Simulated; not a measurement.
This script drives the DFT code, driven from Python.

`scan.py`:
```python
"""Potential curve of C2H5FSi along one bond."""

import dft
from ase import Atoms
import numpy as np

atoms = Atoms(["C", "C", "F", "Si", "H", "H", "H", "H", "H"], positions=[
    (0.4477, 1.1652, -0.8869),
    (0.6223, 0.2159, -0.0285),
    (1.8625, 0.0671, 0.4055),
    (-0.5585, -0.9443, 0.6134),
    (1.2205, 1.8412, -1.2328),
    (-0.583, 1.4289, -1.3152),
    (-1.9395, -0.6504, 0.0351),
    (-0.2423, -2.3373, 0.2549),
    (-0.7411, -0.8326, 2.1373),
])
mol = dft.Crystal.molecule_from_ase(atoms)

symbols = [site.symbol for site in mol.cartesian_sites]
start = np.array([site.position_ang for site in mol.cartesian_sites])
axis = (start[3] - start[1]) / np.linalg.norm(start[3] - start[1])
moving = [3, 6, 7, 8]
lengths, energies = [1.51, 1.63, 1.78, 1.95, 2.22, 2.66, 3.2, 3.91], []
for length in lengths:
    xyz = start.copy()
    xyz[moving] += (length - np.linalg.norm(start[3] - start[1])) * axis
    point = dft.Crystal.molecule()
    for symbol, place in zip(symbols, xyz):
        point = point.atom(symbol, place.tolist())
    job = (
        point.calculation()
        .basis(gaussian="cc-pVDZ")
        .functional("pbe")
        .scf(lower_state_search="standard")
        .spin("collinear")
    )
    report = job.run(threads=1, backend="cpu").report
    energies.append(report["free_energy_ev"])
    print(f"r = {length:6.3f} A  E = {energies[-1]:.5f} eV  <S^2> = {abs(report['mean_field']['state']['spin_squared']):.3f}")

print("energy above the lowest point (eV):", [round(e - min(energies), 3) for e in energies])
```

It is started by `python scan.py`. Estimate its wall time and peak memory on 1 thread of Arm Neoverse V1, with other jobs on the host.

It took about 41 s, with a peak of 0.26 GiB, for 8 runs of the engine.

Output of `python scan.py`:
```text
r =  1.510 A  E = -12736.55407 eV  <S^2> = 0.000
r =  1.630 A  E = -12738.05022 eV  <S^2> = 0.000
r =  1.780 A  E = -12738.85308 eV  <S^2> = 0.000
r =  1.950 A  E = -12738.97704 eV  <S^2> = 0.000
r =  2.220 A  E = -12738.43510 eV  <S^2> = 0.000
r =  2.660 A  E = -12737.12530 eV  <S^2> = 0.000
r =  3.200 A  E = -12735.80754 eV  <S^2> = 0.000
r =  3.910 A  E = -12735.07223 eV  <S^2> = 0.800
energy above the lowest point (eV): [2.423, 0.927, 0.124, 0.0, 0.542, 1.852, 3.17, 3.905]
```

These settings explore the input space; basis and method may be short of convergence. The rest of the molecule is held rigid at a force-field or estimated start geometry, and the basis set is modest; single-reference methods fail as a bond breaks. The expectation value of S² is noticeably off S(S+1) in at least one run, so that state is spin-contaminated.

(Lines on the test bed's own set-up are left out of the output.)
